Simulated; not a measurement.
# A free layer of Ta2CCl2

This session takes Ta2CCl2 and sets out to strain the sheet in its plane.

Method: DFT PBE+D3(BJ), scalar-relativistic, plane waves, PAW.

2 further runs of the same task are left out: 2 set aside as unsound or not needed.

### Step 1. The system as given

Symmetry: P-3m1, No. 164, trigonal system. Conventional cell: a = 3.286 Å, b = 3.286 Å, c = 36.147 Å, α = 90.00°, β = 90.00°, γ = 120.00°. Ta (site symmetry 3m) has 3 C at 2.18 Å and 3 Cl at 2.62 Å as nearest neighbours. C (site symmetry -3m) has 6 Ta at 2.18 Å as nearest neighbours. Cl (site symmetry 3m) is surrounded by 3 Ta at 2.62 Å.

Structure file:

```cif
data_structure
_symmetry_space_group_name_H-M 'P 1'
_symmetry_Int_Tables_number 1
_cell_length_a 3.2857
_cell_length_b 3.2857
_cell_length_c 36.1469
_cell_angle_alpha 90.000
_cell_angle_beta 90.000
_cell_angle_gamma 120.000
_cell_volume 337.95
loop_
_atom_site_label
_atom_site_type_symbol
_atom_site_fract_x
_atom_site_fract_y
_atom_site_fract_z
_atom_site_occupancy
Ta1 Ta 0.33333 0.66667 0.50001 1
Ta2 Ta 0.66667 0.33333 0.44059 1
C1 C 0.00000 0.00000 0.47030 1
Cl1 Cl 0.66667 0.33333 0.55016 1
Cl2 Cl 0.33333 0.66667 0.39045 1
```

This is the layer as relaxed in an earlier run (-22280.5224 eV a cell), work function 3.59 eV.

### Step 2. +2 % Strain along x, y held

input.yaml

```yaml
crystal:
  lattice:
    - [3.3513979708, 0.0, 0.0]
    - [-1.6756989854, 2.8454860598, 0.0]
    - [0.0, 0.0, 36.1468946536]
  atoms:
    - { symbol: Ta, position: [0.3333333333, 0.6666666667, 0.5000147368] }
    - { symbol: Ta, position: [0.6666666667, 0.3333333333, 0.4405916508] }
    - { symbol: C, position: [0.0, 0.0, 0.4703031938] }
    - { symbol: Cl, position: [0.6666666667, 0.3333333333, 0.5501567727] }
    - { symbol: Cl, position: [0.3333333333, 0.6666666667, 0.3904496149] }
  periodic: [true, true, false]
basis:
  ecutwfc: 420
kpoints:
  mp_grid: { grid: [12, 12, 1] }
  band_path:
    path:
      - [0, 0, 0]
      - [0.5, 0, 0]
      - [0.3333333333333, 0.3333333333333, 0]
      - [0, 0, 0]
    npoints: 8
hamiltonian:
  xc: pbe
  dispersion: d3bj
scf:
  occupations: { method: gaussian, width: 0.1 }
output:
  forces: true
  stress: true
  eigenvalues: true
  write_density: true
  write_potential: true
  elf: true
  volumetric_format: npy
relax:
  adjacent_minimum: "off"
  f_tol: 0.01
  max_steps: 40
```

Started as:

```sh
$ dft run input.yaml --threads 1 --pin off --max-ram 3072MiB --backend cpu --events-out ev --progress --plain --runs-dir out
```

Standard output:

```text
Warning: output.stress: scf.convergence.dr2_threshold = 1e-7 eV (the SCF's general default) is looser than the 5e-10 eV advised for a printed stress (1e-10 eV for each atom of the cell: 5). What an SCF threshold leaves in a stress goes as its square root, and in the free energy as the threshold itself, and one threshold admits the most on a small cell: of the crystals measured, under no hybrid functional and no lock of the moments, on runs that ended without the residual-converged pass, on stresses that held no estimate of that error, the worst erred by over 100 MPa in a component at 1e-7 eV an atom and by under 5 at 1e-10. Every solve of this run answers to scf.convergence.dr2_threshold, and the tensor of one is reported: a single SCF on the reported geometry and on this run's grids (its basis.xc_grid and basis.ecutrho_ratio typed), with scf.convergence.dr2_threshold at 5e-10 eV or tighter, prints it and tightens no other solve. Else set scf.convergence.dr2_threshold to 5e-10 eV or tighter. The threshold is an SCF's pass mark: one that does not reach it within its budget of iterations ends unconverged, or closes short of it on a stop that the run arms, and scf.convergence.dr2_threshold's page says what that costs each kind of run
Warning: RAYON_NUM_THREADS=1 ignored (pool sized by the plan → 1); use --threads N
Engine: dft, aarch64-unknown-linux-gnu
Pseudopotentials: kind: paw
Pseudopotential: Ta, paw, valence charge 13, recommended cutoff 420 eV (normal), Ta.paw
Pseudopotential: C, paw, valence charge 4, recommended cutoff 420 eV (normal), C.paw
Pseudopotential: Cl, paw, valence charge 7, recommended cutoff 420 eV (normal), Cl.paw
Functional definition: PBE
  parameter kappa = 0.804
  parameter beta = 0.06672455060314922
  exchange = pbe_x(kappa = kappa, mu = beta*pi^2/3)
  correlation = pbe_c(beta = beta)
Crystal: 5 atoms, lattice volume = 344.710 Å³
Basis set: ecut = 420 eV, 6841 PW (Γ), exchange–correlation on 48×48×486 points (8 copies of the dense FFT grid, shifted against one another)
Bands: 27, of which v1, the nominal top of the filled ones, is band 22 counted from 1 (21 counted from 0)
Symmetry: 4 space group operations
Space group: C2/m (ITA 12), of the structure as read, at distance tolerance 7.0e-5 Å
k-points: 43 of 144
Non-local potential: Ta, projectors of the file, l = 0: 3, l = 1: 2, l = 2: 2, l = 3: 1
Non-local potential: C, projectors of the file, l = 0: 2, l = 1: 2, l = 2: 1
Non-local potential: Cl, projectors of the file, l = 0: 2, l = 1: 2, l = 2: 2
PAW form: soft (Blöchl's): semilocal exchange-correlation on the pseudo side does not see the compensation charge
PAW one-centre angular grid: Ta, 590 points (default); XC on 64 Gauss nodes
PAW one-centre angular grid: C, 110 points (default); XC on 64 Gauss nodes
PAW one-centre angular grid: Cl, 110 points (default); XC on 64 Gauss nodes
Initial density: superposition of atomic densities (neutral atoms: chi_scale 0, normalization atom), corrected by the library's trained network
Initial wavefunctions: pseudopotential atomic-orbital guess
Functional: x = pbe(κ = 0.804, μ = 0.2195149727645171), c = pbe(β = 0.06672455060314922)
SCF iter   1: F=—  HF=-22280.582813 eV  |F-HF|=—  |Δ(HF+E_count)|=         —  Δρ=4.13e-3  dr2=4.88e-1  ethr=1.77e-3  ⟨swp⟩=12.1  Hψ=8666  notcnv=0
preconditioner: auto → LDOS  [insulator: Δε(μ)=0.195 eV  Ē_g=9.077 eV  σ=0.100 eV  W_gap=0.63  n_scr=22 (ndim 8)  ℏωp=10.6 eV  f_vac=0.743  D(μ)=1.47/eV (n_scr^D=10)  ε∞_Penn≈2.4  β→1.0]
SCF iter   2: F=—  HF=-22280.532222 eV  |F-HF|=—  |Δ(HF+E_count)|=   5.06e-2  Δρ=3.52e-3  dr2=1.60e-1  ethr=1.11e-3  ⟨swp⟩=4.0  Hψ=2640  notcnv=0  defer=23
SCF iter   3: F=—  HF=-22280.500298 eV  |F-HF|=—  |Δ(HF+E_count)|=   3.19e-2  Δρ=9.71e-4  dr2=6.66e-3  ethr=3.64e-4  ⟨swp⟩=3.2  Hψ=2291  notcnv=0  defer=23
SCF iter   4: F=—  HF=-22280.499001 eV  |F-HF|=—  |Δ(HF+E_count)|=   1.30e-3  Δρ=2.09e-4  dr2=1.40e-4  ethr=1.51e-5  ⟨swp⟩=3.8  Hψ=2827  notcnv=0  defer=23
SCF iter   5: F=—  HF=-22280.499092 eV  |F-HF|=—  |Δ(HF+E_count)|=   9.13e-5  Δρ=7.41e-5  dr2=2.16e-5  ethr=3.18e-7  ⟨swp⟩=3.4  Hψ=2753  notcnv=0  defer=23
iter 6 did not close the SCF: its close was put off until two iterations running show no level that it waits for move by more than its bar (scf_convergence_deferred on its scf_iter line)
SCF iter   6: F=-22280.499095 eV  HF=-22280.499095 eV  |F-HF|=1.11e-7  |Δ(HF+E_count)|=   2.65e-6  Δρ=1.96e-5  dr2=1.39e-6  ethr=5.68e-9  ⟨swp⟩=26.3  Hψ=17666  notcnv=0
iter 7 did not close the SCF: its close was put off until two iterations running show no level that it waits for move by more than its bar (scf_convergence_deferred on its scf_iter line)
SCF iter   7: F=-22280.499096 eV  HF=-22280.499095 eV  |F-HF|=2.17e-7  |Δ(HF+E_count)|=   3.52e-7  Δρ=4.99e-6  dr2=4.38e-8  ethr=3.15e-9  ⟨swp⟩=14.0  Hψ=12759  notcnv=0
SCF iter   8: F=-22280.499096 eV  HF=-22280.499096 eV  |F-HF|=1.61e-8  |Δ(HF+E_count)|=   2.10e-7  Δρ=8.51e-7  dr2=1.45e-9  ethr=9.96e-11  ⟨swp⟩=12.7  Hψ=11539  notcnv=0
SCF 1 converged in 8 iterations: F = -22280.499096 eV  dr2 = 1.45e-9
relax step   1: F+E_penalty+E_count = -22280.49909568 eV  Δ(F+E_penalty+E_count) = +0.000e0 eV  max|allowed force component| = 2.946e-1 eV/Å  Δτ_max = 0.0000 Å  (8 SCF iters, dr2 threshold 2.50e-6 eV, accepted)
Initial density: handed on by an earlier stage of this run
Initial wavefunctions: those handed on with the density
iter 1 solved again at ethr=7.29e-5 eV; its pass at ethr=3.10e-3 eV (dr2=3.21e-2 eV) is discarded
SCF iter   1: F=—  HF=-22280.499416 eV  |F-HF|=—  |Δ(HF+E_count)|=         —  Δρ=2.55e-3  dr2=3.16e-2  ethr=7.29e-5  ⟨swp⟩=2.7  Hψ=5259  notcnv=0  defer=23
preconditioner: auto → LDOS  [metal: Δε(μ)=0.049 eV  Ē_g=9.370 eV  σ=0.100 eV  W_gap=0.26  n_scr=22 (ndim 8)  ℏωp=10.6 eV  f_vac=0.749  D(μ)=1.86/eV (n_scr^D=10)  β→1.0]
SCF iter   2: F=—  HF=-22280.496810 eV  |F-HF|=—  |Δ(HF+E_count)|=   2.61e-3  Δρ=1.32e-3  dr2=9.99e-3  ethr=7.19e-5  ⟨swp⟩=2.3  Hψ=1839  notcnv=0  defer=23
SCF iter   3: F=—  HF=-22280.494959 eV  |F-HF|=—  |Δ(HF+E_count)|=   1.85e-3  Δρ=3.44e-4  dr2=6.31e-4  ethr=2.27e-5  ⟨swp⟩=3.1  Hψ=2146  notcnv=0  defer=23
SCF iter   4: F=—  HF=-22280.494945 eV  |F-HF|=—  |Δ(HF+E_count)|=   1.45e-5  Δρ=7.96e-5  dr2=3.26e-5  ethr=1.43e-6  ⟨swp⟩=3.4  Hψ=2622  notcnv=0  defer=23
iter 5 did not close the SCF: its close was put off until two iterations running show no level that it waits for move by more than its bar (scf_convergence_deferred on its scf_iter line)
SCF iter   5: F=-22280.494947 eV  HF=-22280.494944 eV  |F-HF|=2.70e-6  |Δ(HF+E_count)|=   2.44e-7  Δρ=2.32e-5  dr2=1.45e-6  ethr=1.23e-8  ⟨swp⟩=30.8  Hψ=19211  notcnv=0
iter 6 did not close the SCF: its close was put off until two iterations running show no level that it waits for move by more than its bar (scf_convergence_deferred on its scf_iter line)
SCF iter   6: F=-22280.494947 eV  HF=-22280.494947 eV  |F-HF|=1.35e-7  |Δ(HF+E_count)|=   2.96e-6  Δρ=5.77e-6  dr2=1.02e-7  ethr=3.30e-9  ⟨swp⟩=15.0  Hψ=13452  notcnv=0
SCF iter   7: F=-22280.494947 eV  HF=-22280.494947 eV  |F-HF|=1.62e-8  |Δ(HF+E_count)|=   1.40e-7  Δρ=2.10e-6  dr2=2.18e-8  ethr=2.33e-10  ⟨swp⟩=13.8  Hψ=12686  notcnv=0
SCF 2 converged in 7 iterations: F = -22280.494947 eV  dr2 = 2.18e-8
relax step   2: F+E_penalty+E_count = -22280.49494746 eV  Δ(F+E_penalty+E_count) = +4.148e-3 eV  max|allowed force component| = 3.964e-1 eV/Å  Δτ_max = 0.0607 Å  (7 SCF iters, dr2 threshold 5.42e-6 eV, rejected (line search))
SCF iter   1: F=—  HF=-22280.509101 eV  |F-HF|=—  |Δ(HF+E_count)|=         —  Δρ=1.40e-3  dr2=9.64e-3  ethr=1.97e-4  ⟨swp⟩=3.0  Hψ=2649  notcnv=0  defer=23
preconditioner: auto → LDOS  [metal: Δε(μ)=0.024 eV  Ē_g=9.351 eV  σ=0.100 eV  W_gap=0.14  n_scr=22 (ndim 8)  ℏωp=10.6 eV  f_vac=0.747  D(μ)=1.39/eV (n_scr^D=8)  β→1.0]
SCF iter   2: F=—  HF=-22280.508055 eV  |F-HF|=—  |Δ(HF+E_count)|=   1.05e-3  Δρ=8.23e-4  dr2=4.85e-3  ethr=2.19e-5  ⟨swp⟩=4.2  Hψ=3108  notcnv=0  defer=23
SCF iter   3: F=—  HF=-22280.507184 eV  |F-HF|=—  |Δ(HF+E_count)|=   8.71e-4  Δρ=2.06e-4  dr2=1.99e-4  ethr=1.10e-5  ⟨swp⟩=2.5  Hψ=1869  notcnv=0  defer=23
SCF iter   4: F=—  HF=-22280.507169 eV  |F-HF|=—  |Δ(HF+E_count)|=   1.52e-5  Δρ=3.81e-5  dr2=4.42e-6  ethr=4.53e-7  ⟨swp⟩=3.8  Hψ=2533  notcnv=0  defer=23
SCF iter   5: F=—  HF=-22280.507219 eV  |F-HF|=—  |Δ(HF+E_count)|=   4.97e-5  Δρ=1.14e-5  dr2=3.51e-7  ethr=1.01e-8  ⟨swp⟩=3.8  Hψ=2925  notcnv=0  defer=23
SCF iter   6: F=-22280.507220 eV  HF=-22280.507220 eV  |F-HF|=4.72e-8  |Δ(HF+E_count)|=   6.53e-7  Δρ=2.64e-6  dr2=2.42e-8  ethr=2.27e-10  ⟨swp⟩=25.5  Hψ=15031  notcnv=0
SCF 3 converged in 6 iterations: F = -22280.507220 eV  dr2 = 2.42e-8
relax step   3: F+E_penalty+E_count = -22280.50721973 eV  Δ(F+E_penalty+E_count) = -8.124e-3 eV  max|allowed force component| = 4.910e-2 eV/Å  Δτ_max = 0.0296 Å  (6 SCF iters, accepted)
SCF iter   1: F=—  HF=-22280.507250 eV  |F-HF|=—  |Δ(HF+E_count)|=         —  Δρ=1.20e-4  dr2=9.51e-5  ethr=1.44e-6  ⟨swp⟩=2.3  Hψ=2385  notcnv=0
preconditioner: auto → LDOS  [metal: Δε(μ)=0.027 eV  Ē_g=9.336 eV  σ=0.100 eV  W_gap=0.15  n_scr=22 (ndim 8)  ℏωp=10.6 eV  f_vac=0.747  D(μ)=1.40/eV (n_scr^D=8)  β→1.0]
SCF iter   2: F=—  HF=-22280.507285 eV  |F-HF|=—  |Δ(HF+E_count)|=   3.47e-5  Δρ=7.92e-5  dr2=4.99e-5  ethr=2.16e-7  ⟨swp⟩=4.3  Hψ=3123  notcnv=0
SCF iter   3: F=—  HF=-22280.507275 eV  |F-HF|=—  |Δ(HF+E_count)|=   1.01e-5  Δρ=2.11e-5  dr2=2.51e-6  ethr=1.13e-7  ⟨swp⟩=2.1  Hψ=1706  notcnv=0
SCF iter   4: F=-22280.507274 eV  HF=-22280.507274 eV  |F-HF|=9.73e-8  |Δ(HF+E_count)|=   5.28e-7  Δρ=3.25e-6  dr2=2.16e-8  ethr=3.42e-10  ⟨swp⟩=20.6  Hψ=16089  notcnv=0
SCF 4 converged in 4 iterations: F = -22280.507274 eV  dr2 = 2.16e-8
relax step   4: F+E_penalty+E_count = -22280.50727413 eV  Δ(F+E_penalty+E_count) = -5.440e-5 eV  max|allowed force component| = 2.059e-2 eV/Å  Δτ_max = 0.0024 Å  (4 SCF iters, dr2 threshold 1.51e-7 eV, accepted)
SCF iter   1: F=—  HF=-22280.507281 eV  |F-HF|=—  |Δ(HF+E_count)|=         —  Δρ=5.84e-5  dr2=4.07e-5  ethr=9.54e-7  ⟨swp⟩=2.0  Hψ=2311  notcnv=0
preconditioner: auto → LDOS  [metal: Δε(μ)=0.026 eV  Ē_g=9.335 eV  σ=0.100 eV  W_gap=0.15  n_scr=22 (ndim 8)  ℏωp=10.6 eV  f_vac=0.747  D(μ)=1.39/eV (n_scr^D=8)  β→1.0]
SCF iter   2: F=—  HF=-22280.507324 eV  |F-HF|=—  |Δ(HF+E_count)|=   4.35e-5  Δρ=4.09e-5  dr2=1.77e-5  ethr=9.26e-8  ⟨swp⟩=3.5  Hψ=2624  notcnv=0
SCF iter   3: F=—  HF=-22280.507321 eV  |F-HF|=—  |Δ(HF+E_count)|=   3.05e-6  Δρ=1.02e-5  dr2=8.24e-7  ethr=4.03e-8  ⟨swp⟩=2.9  Hψ=2026  notcnv=0
SCF iter   4: F=-22280.507321 eV  HF=-22280.507321 eV  |F-HF|=4.51e-8  |Δ(HF+E_count)|=   8.74e-8  Δρ=2.10e-6  dr2=1.36e-8  ethr=2.27e-10  ⟨swp⟩=19.0  Hψ=15160  notcnv=0
SCF 5 converged in 4 iterations: F = -22280.507321 eV  dr2 = 1.36e-8
relax step   5: F+E_penalty+E_count = -22280.50732135 eV  Δ(F+E_penalty+E_count) = -4.721e-5 eV  max|allowed force component| = 3.177e-3 eV/Å  Δτ_max = 0.0020 Å  (4 SCF iters, accepted)
NSCF: frozen V_eff on 25 k-points
WARN: The input density's exchange-correlation potential varies sharply where the density is thin. Do not read a vacuum level from v_tot or v_xc, or from such a field of the output density. On a cell that repeats whose density bears no net charge and no dipole along the vacuum's axis use v_es (v_loc + v_h of the components); under efield.dipole_correction with no amplitude use v_es + v_field, which holds any external_charges[].barrier, or the levels of the report's work_function block, which leave it out; under a non-zero efield.amplitude the vacuum is tilted and has no level; on a cell that repeats and bears such a dipole with no correction it is tilted too, and efield.dipole_correction with no amplitude gives each side of its ramp a level where efield: is served; in a cell that repeats whose density bears a net charge (total_charge, or a fill off its count) it is curved and has none; of a slab under crystal.periodic whose density bears no net charge use v_es, which has a level on each side, short of where the two are joined; of another it falls or rises all the way out and has none; of a slab beside external_charges read slab_vacuum_level instead, which it has where they leave it neutral. The grid or the basis barely resolves most such structure, and the values can differ between equally converged runs; as a rule a tighter scf.convergence.dr2_threshold does not remove it. Where the density itself ripples (under the LDA too) a higher basis.ecutwfc lessens it. The files hold the spikes' plane waves up to the density's cutoff. Files: v_tot and the like, and their columns of v_z.tsv (output.write_potential); v_xc and the like, and their columns of v_comp_z.tsv (output.write_potential_components); where files of the output density stand in their place, no point of their own thin density is over the threshold below, and this is of outcome.potential() and, of a run that writes arrays (npy), the arrays of these names. Measured: with its Gaussian average of σ = 0.25 Å subtracted twice, the exchange-correlation potential is over 0.1 eV at 7 of the grid points where the equally averaged density (valence and model cores) is under 1e-3 e/Å³, and 0.111 eV at the most among them, at an averaged density of 1.0e-7 e/Å³. See output.write_potential in the manual, Limitations
SCF converged after 4 iterations
Free energy (F): -22280.507321 eV
Harris-Foulkes:  -22280.507321 eV  (|F-HF|=4.51e-8)
Internal energy: -22280.500350 eV  (E = F + TS)
E sigma→0 (E₀):  -22280.503835 eV
Entropy (-TS):   -0.006972 eV (-1.394 meV/atom)
Fermi energy:    -3.626555 eV
--- Per-component energies (eV) ---
  E_band       = -1074.092986
  E_kinetic    = 1148.298581
  E_local      = -128229.511773  (includes V_loc(G=0)·N_el)
  E_nonlocal   = 113.432776
  E_hartree    = 63417.765433
  E_xc         = -701.272028
  E_vxc        = -714.579448  (∫ρ·V_xc dr)
  E_paw        = -18211.562456  (= ΣΔE_a)
  E_vpaw       = -227.278880  (= ΣTr[D̂ρ^β])
  E_aug_tail   = 0.000474  (compensation charges beyond the density's cutoff)
  E_ewald      = 60183.877958
  E_disp       = -1.529316  (pairwise vdW)
  E_smearing   = -0.006972  (= −TS)
  E_closure    = 0.000000  (closes the sum)
  Σ components = -22280.507321   (vs F -22280.507321, Δ=0.00e0)
--- Forces (eV/Å), atoms counted from 1 ---
  atom   1  Ta     0.00000000     0.00317730    -0.00122377
  atom   2  Ta    -0.00000000    -0.00317730     0.00122377
  atom   3  C     -0.00000000     0.00000000     0.00000000
  atom   4  Cl    -0.00000000     0.00196647     0.00209600
  atom   5  Cl     0.00000000    -0.00196647    -0.00209600
  max |Σ_I F_I| component: 4.34e-19 eV/Å
--- 2D stress c σ (N/m, compression-positive) ---
       -3.040653       0.000000       0.000000
        0.000000      -0.676533       0.000000
        0.000000       0.000000       0.000000
  P = ½ c Tr σ = -1.8586 N/m
--- Band table (eV; the first three rows and the last of 43) ---
  k-point 0: bands = ["-72.6904", "-72.6109", "-39.6380", "-39.1679", "-39.1435", "-39.0171", "-39.0021", "-38.9619", "-21.8934", "-21.7896", "-16.9122", "-12.1054", "-10.0234", "-9.8598", "-9.7078", "-8.6682", "-8.2557", "-8.1466", "-7.4364", "-7.3346", "-5.6035", "-5.3997", "-3.8973", "-2.5394", "-2.4776", "-2.4253", "-1.8591"]
  k-point 1: bands = ["-72.6881", "-72.6111", "-39.6315", "-39.1851", "-39.1800", "-39.0165", "-39.0110", "-38.9576", "-21.8366", "-21.7442", "-16.8424", "-11.9616", "-10.4336", "-9.7922", "-9.3165", "-8.7831", "-8.3334", "-8.3083", "-7.7709", "-7.5945", "-5.5540", "-5.4111", "-3.8886", "-2.7817", "-2.4636", "-1.9581", "-1.7083"]
  k-point 2: bands = ["-72.6815", "-72.6117", "-39.6155", "-39.2784", "-39.2108", "-39.0492", "-39.0170", "-38.9488", "-21.6809", "-21.6173", "-16.6534", "-11.5900", "-10.8142", "-9.6273", "-9.3514", "-9.0505", "-8.6405", "-8.4675", "-8.4614", "-7.8899", "-6.0025", "-4.9391", "-3.9141", "-2.9606", "-2.3814", "-1.7921", "-1.3220"]
  k-point 42: bands = ["-72.6504", "-72.6214", "-39.5837", "-39.4995", "-39.4067", "-39.0987", "-39.0688", "-38.9699", "-21.0786", "-21.0753", "-15.8851", "-11.2544", "-10.9928", "-10.3848", "-10.2417", "-9.8418", "-9.7765", "-9.0213", "-8.9007", "-8.2668", "-5.5245", "-4.9862", "-2.5137", "-2.1350", "-1.8149", "-0.8438", "-0.4221"]
--- Relaxed structure (5 steps of the walk, 4 accepted, 0 SCFs on fresh bases) ---
  F+E_penalty+E_count = -22280.50732135 eV   max|allowed force component| = 3.177e-3 eV/Å
  cell:  # Å, volume = 344.7097 Å³
    - [3.3513979708, 0.0, 0.0]
    - [-1.6756989854, 2.8454860598, 0.0]
    - [0.0, 0.0, 36.1468946536]
  atoms:
    - { symbol: Ta, position: [0.3344682700048299, 0.66893654000966, 0.49961330346621213] }
    - { symbol: Ta, position: [0.6655317299951701, 0.3310634599903399, 0.4409930841337877] }
    - { symbol: C, position: [-5.459314182049017e-35, 0.0, 0.4703031938] }
    - { symbol: Cl, position: [0.6693477517674488, 0.33869550353489736, 0.549422542689043] }
    - { symbol: Cl, position: [0.33065224823255124, 0.6613044964651026, 0.3911838449109569] }
```

Wall time 5 min (1 thread of an Arm CPU, shared host); peak memory 0.69 GiB.

Step by step:

```csv
step,E - E(step 1) (eV/cell),largest force component (eV/Å)
1,0.0000,0.2946
2,0.0041,0.3964
3,-0.0081,0.0491
4,-0.0082,0.0206
5,-0.0082,0.0032
```

Step 1 is the start. Step 2 was tried and not accepted.

The sheet is isolated along c: the input cuts the Coulomb interaction between periodic copies.

This gives work function 3.63 eV.

From bands.tsv, the levels nearest the Fermi level at the path's corners, in eV from the Fermi level:

```
point  band 19  band 20  band 21  band 22  band 23  band 24  band 25  band 26
    Γ    -3.81    -3.71    -1.98    -1.77    -0.27     1.09     1.15     1.20
    M    -4.55    -4.26    -3.85     1.07     1.53     1.67     2.06     2.11
    K    -5.55    -4.49    -1.05    -0.77    -0.73     1.87     2.13     2.16
    Γ    -3.81    -3.71    -1.98    -1.77    -0.27     1.09     1.15     1.20
```

Axes a, b and c in the maps are those of this run's conventional cell (a, b, c = 5.691, 3.351, 36.147 Å).

Density in a lattice plane of the grid's cell (edges 5.69 and 36.15 Å, at 0.000 of the third edge), which holds Ta and C and Cl.

Ten even steps from ' ' (0.00 e/Å³) to '@' (4.40 e/Å³):
```
            
            
            
            
            
            
            
            
      ..  ..
  ::##..    
..    ..@@..
  ..::..    
            
            
            
            
            
            
            
            
```
Columns run along the first of these edges and rows up along the second, over one cell in 6 and 20 even steps from the bottom left corner. Atoms in the plane (fractional): Ta at (0.33, 0.50), Ta at (0.67, 0.44), C at (0.00, 0.47), Cl at (0.67, 0.55), Cl at (0.33, 0.39).

ELF in the same plane.

Ten even steps from ' ' (0.00) to '@' (0.85):
```
            
            
            
            
            
            
            
      ..--..
      @@--@@
##==  ==::--
%%++----++::
  @@++@@..  
  --##::    
            
            
            
            
            
            
            
```
Columns run along the first of these edges and rows up along the second, over one cell in 6 and 20 even steps from the bottom left corner. Atoms in the plane (fractional): Ta at (0.33, 0.50), Ta at (0.67, 0.44), C at (0.00, 0.47), Cl at (0.67, 0.55), Cl at (0.33, 0.39).

Both are smooth fields of the valence electrons: close to the nuclei they are not physical.

Outside the cores ELF peaks at 0.90 beside Cl, off the lines to its neighbours, 0.8 Å from Cl; 0.78 in the shell around C, 0.7 Å from C.

[end of part 1 of 4]
